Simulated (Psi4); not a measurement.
**doublet CHClFNSi+ at 3 levels**

Aim: a comparison of 3 runs (U-r2SCAN/6-31G*, UB3LYP/6-31G*, UBLYP/6-31G*) of doublet CHClFNSi+. 

Program for the calculation: Psi4 1.11.

1 further run of the same task is left out (it didn't finish).

**1. The molecule**

The species is CHClFNSi+ (6 atoms), meant as a doublet with charge +1. SMILES of the parent species: `FC1=N[SiH]1Cl`. The coordinates come from a PBE0-D4/def2-TZVP relaxation. That shape belongs to the parent species and isn't relaxed for this state.

Bond lengths: F1–C2 1.310 Å, C2–N3 1.270 Å, C2–Si4 1.756 Å, N3–Si4 1.774 Å, Si4–Cl5 2.023 Å, Si4–H6 1.469 Å. Angles: F1–C2–N3 128.1°, F1–C2–Si4 162.2°, N3–C2–Si4 69.7°, C2–N3–Si4 68.1°, C2–Si4–N3 42.2°, C2–Si4–Cl5 123.2°, N3–Si4–Cl5 119.8°, C2–Si4–H6 125.2°, N3–Si4–H6 120.9°, Cl5–Si4–H6 109.4°.

**2. The energy at U-r2SCAN/6-31G(d) (spherical functions) (run 1)**

The input, job.inp:

```
memory 2200 MB

molecule molecule1 {
  1 2
  F      0.29914365    -4.31103221    -1.20696808
  C      0.40931468    -1.97230716    -0.40081091
  N      2.34382731    -0.74020572     0.30424591
  Si    -0.44200694     1.12098554     0.44370769
  Cl    -0.99342902     3.91211102    -2.10987922
  H     -1.53748117     1.86969503     2.88258823
  units bohr
  symmetry c1
  no_reorient
  no_com
}

set {
  basis 6-31G*
  reference uks
  puream true
  e_convergence 1e-09
  d_convergence 1e-08
  scf_type pk
  dft_radial_points 99
  dft_spherical_points 590
  maxiter 100
}

e_tot, wfn = energy("r2scan", return_wfn=True)
print_variables()
```

Started as:

```bash
$ psi4 -i job.inp -o job.out -n 1
```

job.out:

```text
[...]
  Running in c1 symmetry.
[...]
  Nuclear repulsion =  257.916144839213416
[...]
  Multiplicity = 2
[...]
  Nalpha       = 27
  Nbeta        = 26
[...]
    Number of basis functions: 80
[...]
   @UKS iter   1:  -942.22326304167962    5.26224e-01   7.79037e-03 DIIS/ADIIS
[...]
   @UKS iter  17:  -942.43656611093843   -6.70752e-12   9.90774e-09 DIIS
[...]
   @S^2 Observed:                7.549204011E-01
[...]
    Orbital Energies [Eh]
    ---------------------
    Alpha Occupied:
       1A   -101.429465     2A    -66.165538     3A    -24.813298
       4A    -14.513215     5A    -10.471677     6A     -9.606592
       7A     -7.350040     8A     -7.345374     9A     -7.341817
      10A     -5.540458    11A     -3.885175    12A     -3.882582
      13A     -3.878555    14A     -1.482396    15A     -1.228295
      16A     -1.035037    17A     -0.846239    18A     -0.808517
      19A     -0.719104    20A     -0.712075    21A     -0.688012
      22A     -0.628133    23A     -0.618460    24A     -0.574103
      25A     -0.567526    26A     -0.533924    27A     -0.527511
    Alpha Virtual:
[...]
  @UKS Final Energy:  -942.43656611093843
   => Energetics <=
    Nuclear Repulsion Energy =            257.9161448392134162
    One-Electron Energy =               -1801.1133746637024160
    Two-Electron Energy =                 672.6448060130526301
    DFT Exchange-Correlation Energy =     -71.8841422995019741
    Empirical Dispersion Energy =           0.0000000000000000
    VV10 Nonlocal Energy =                  0.0000000000000000
    Total Energy =                       -942.4365661109384291
[...]
 Multipole Moments:
 ------------------------------------------------------------------------------------
     Multipole            Electronic (a.u.)      Nuclear  (a.u.)        Total (a.u.)
 ------------------------------------------------------------------------------------
 L = 1.  Multiply by 2.5417464519 to convert [e a0] to [Debye]
 Dipole X            :          2.7061185           -3.0588996           -0.3527811
 Dipole Y            :        -28.0237812           28.2548070            0.2310258
 Dipole Z            :         37.9732009          -37.9113077            0.0618933
 Magnitude           :                                                    0.4262138
[...]
```

It took 74 s on 1 thread of Intel Xeon Platinum 8259CL at 2.50GHz (Skylake/Cascade Lake), shared host; peak memory 1.1 GiB.

**3. Energy and forces at UB3LYP/6-31G(d) (spherical functions) (run 2)**

The input, calc.dat:

```
memory 2.2 GB

molecule {
  1 2
  F
  C 1 r2
  N 2 r3 1 a3
  Si 2 r4 3 a4 1 d4
  Cl 4 r5 2 a5 3 d5
  H 4 r6 2 a6 3 d6

  r2 = 1.310359
  r3 = 1.269752
  a3 = 128.06143
  r4 = 1.755594
  a4 = 69.71529
  d4 = -178.74288
  r5 = 2.023039
  a5 = 123.20994
  d5 = 99.35372
  r6 = 1.469243
  a6 = 125.1896
  d6 = -99.10552
  symmetry c1
  no_reorient
  no_com
}

set globals {
  basis 6-31G*
  reference uks
  puream true
  e_convergence 1e-09
  d_convergence 1e-08
  scf_type pk
  dft_radial_points 99
  dft_spherical_points 590
  maxiter 100
}

E, wfn = gradient("b3lyp", return_wfn=True)
oeprop(wfn, "QUADRUPOLE", "MAYER_INDICES", "DIPOLE", title="B3LYP")
```

Started as:

```bash
$ psi4 calc.dat calc.out -n 1
```

calc.out:

```text
[...]
  Running in c1 symmetry.
[...]
  Nuclear repulsion =  257.916157043417343
[...]
  Multiplicity = 2
[...]
  Nalpha       = 27
  Nbeta        = 26
[...]
    Number of basis functions: 80
[...]
   @UKS iter   1:  -942.45664308016660    4.23806e-01   6.84886e-03 DIIS/ADIIS
[...]
   @UKS iter  17:  -942.60494536215765   -2.04636e-12   6.03758e-09 DIIS
[...]
   @S^2 Observed:                7.547965783E-01
[...]
  @UKS Final Energy:  -942.60494536215765
   => Energetics <=
    Nuclear Repulsion Energy =            257.9161570434173427
    One-Electron Energy =               -1801.1981756275304178
    Two-Electron Energy =                 658.7816154931686015
    DFT Exchange-Correlation Energy =     -58.1045422712132051
    Empirical Dispersion Energy =           0.0000000000000000
    VV10 Nonlocal Energy =                  0.0000000000000000
    Total Energy =                       -942.6049453621576504
[...]
  -Total Gradient:
     Atom            X                  Y                   Z
    ------   -----------------  -----------------  -----------------
       1        0.000203051791    -0.020692298772    -0.027377288498
       2       -0.000405257323     0.073342383990     0.100963780920
       3        0.000581763193    -0.022822296916     0.004542768095
       4       -0.010923320325    -0.034164139423    -0.096614774607
       5        0.008080424610     0.003889663784     0.011686871656
       6        0.002464390092     0.000443998494     0.006773024393
[...]
 Multipole Moments:
 ------------------------------------------------------------------------------------
     Multipole            Electronic (a.u.)      Nuclear  (a.u.)        Total (a.u.)
 ------------------------------------------------------------------------------------
 L = 1.  Multiply by 2.5417464519 to convert [e a0] to [Debye]
 Dipole X            :          1.2283954           -2.1430174           -0.9146219
 Dipole Y            :         -0.1003508            0.2635136            0.1631627
 Dipole Z            :         -2.2018433            2.2144746            0.0126313
 Magnitude           :                                                    0.9291474
 L = 2.  Multiply by 1.3450342976 to convert [e a0^2] to [Debye ang]
 Quadrupole XX       :       -156.5938191          131.7158523          -24.8779668
 Quadrupole XY       :        -74.7684588           75.0391700            0.2707113
[...]
```

It took 38 s on 1 thread of Intel Xeon Platinum 8259CL at 2.50GHz (Skylake/Cascade Lake), shared host; peak memory 0.91 GiB.

**4. Energy and gradient at UBLYP/6-31G(d) (spherical functions) (run 3)**

The input, chclfnsi.xyz:

```xyz
6
CHClFNSi
F      0.158300    -2.281300    -0.638700
C      0.216600    -1.043700    -0.212100
N      1.240300    -0.391700     0.161000
Si    -0.233900     0.593200     0.234800
Cl    -0.525700     2.070200    -1.116500
H     -0.813600     0.989400     1.525400
```

The input, run_ase.py:

```python
import numpy as np
from ase.calculators.psi4 import Psi4
from ase.io import read

atoms = read('chclfnsi.xyz')
calc = Psi4(atoms=atoms, method='blyp', basis='6-31G*', memory='2200MB', num_threads=1, charge=1, multiplicity=2, label='chclfnsi', reference='uks')
calc.psi4.set_options({'puream': True, 'e_convergence': 1e-09, 'd_convergence': 1e-08, 'scf_type': 'pk', 'dft_radial_points': 99, 'dft_spherical_points': 590, 'maxiter': 100})
atoms.calc = calc

forces = atoms.get_forces()
print(f'energy: {atoms.get_potential_energy():.6f} eV')
print('forces / eV A^-1')
print(np.round(forces, 5))
```

Started as:

```bash
$ python run_ase.py
```

chclfnsi.dat:

```text
[...]
  Running in c1 symmetry.
[...]
  Nuclear repulsion =  257.916144657430209
[...]
  Multiplicity = 2
[...]
  Nalpha       = 27
  Nbeta        = 26
[...]
    Number of basis functions: 80
[...]
   @UKS iter   1:  -942.20171482399689    6.86589e-01   9.79049e-03 ADIIS/DIIS
[...]
   @UKS iter  17:  -942.54975549234973   -4.32010e-12   1.71449e-09 DIIS
[...]
   @S^2 Observed:                7.522670888E-01
[...]
  @UKS Final Energy:  -942.54975549234973
   => Energetics <=
    Nuclear Repulsion Energy =            257.9161446574302090
    One-Electron Energy =               -1801.2306767277668769
    Two-Electron Energy =                 672.7546390592409580
    DFT Exchange-Correlation Energy =     -71.9898624812541357
    Empirical Dispersion Energy =           0.0000000000000000
    VV10 Nonlocal Energy =                  0.0000000000000000
    Total Energy =                       -942.5497554923497319
[...]
 Multipole Moments:
 ------------------------------------------------------------------------------------
     Multipole            Electronic (a.u.)      Nuclear  (a.u.)        Total (a.u.)
 ------------------------------------------------------------------------------------
 L = 1.  Multiply by 2.5417464519 to convert [e a0] to [Debye]
 Dipole X            :          0.1320672           -0.4624778           -0.3304106
 Dipole Y            :         -1.6207801            1.4357175           -0.1850626
 Dipole Z            :         -1.9616556            2.7001277            0.7384721
 Magnitude           :                                                    0.8299159
[...]
  -Total Gradient:
     Atom            X                  Y                   Z
    ------   -----------------  -----------------  -----------------
       1        0.020488336033    -0.011837764011    -0.001304959790
       2       -0.052913231938     0.097204982040     0.025644165487
       3        0.003108774467    -0.006301015932    -0.002324597377
       4        0.027279062488    -0.089692899552    -0.021762002950
       5       -0.000199391612     0.005184084701     0.003160078683
       6        0.002238339323     0.005412426025    -0.003424144710
[...]
```

On the terminal:

```text
energy: -25648.085244 eV
forces / eV A^-1
[[-1.05355  0.60872  0.0671 ]
 [ 2.72091 -4.99848 -1.31868]
 [-0.15986  0.32401  0.11954]
 [-1.40275  4.61219  1.11905]
 [ 0.01025 -0.26658 -0.1625 ]
 [-0.1151  -0.27832  0.17608]]
```

Run time: 43 s. Hardware: 1 thread of Intel Xeon Platinum 8259CL at 2.50GHz (Skylake/Cascade Lake), shared host; peak memory 0.93 GiB.

**5. All runs side by side**

```tsv
run	level	task	energy (Eh)	HOMO energy (eV)	LUMO energy (eV)	⟨S²⟩	wall time
1	U-r2SCAN/6-31G* (spherical functions)	energy	-942.436566	-14.34	-12.91	0.755	74 s
2	UB3LYP/6-31G* (spherical functions)	gradient	-942.604945	-15.05	-12.35	0.755	38 s
3	UBLYP/6-31G* (spherical functions)	gradient	-942.549755	-13.75	-12.78	0.752	43 s
```

**6. Summary of results**

| quantity | value |
| --- | --- |
| run 3: total energy | -942.54976 Eh |
| run 3: HOMO energy (highest over α and β) | -13.75 eV |
| run 3: LUMO energy (lowest over α and β) | -12.78 eV |
| run 3: ⟨S²⟩ | 0.752 |
| run 3: largest force on an atom | 5.842 eV/Å |

What this shows: Totals of different functionals can't be ranked against each other. All runs together took 2.6 min, the longest 74 s.
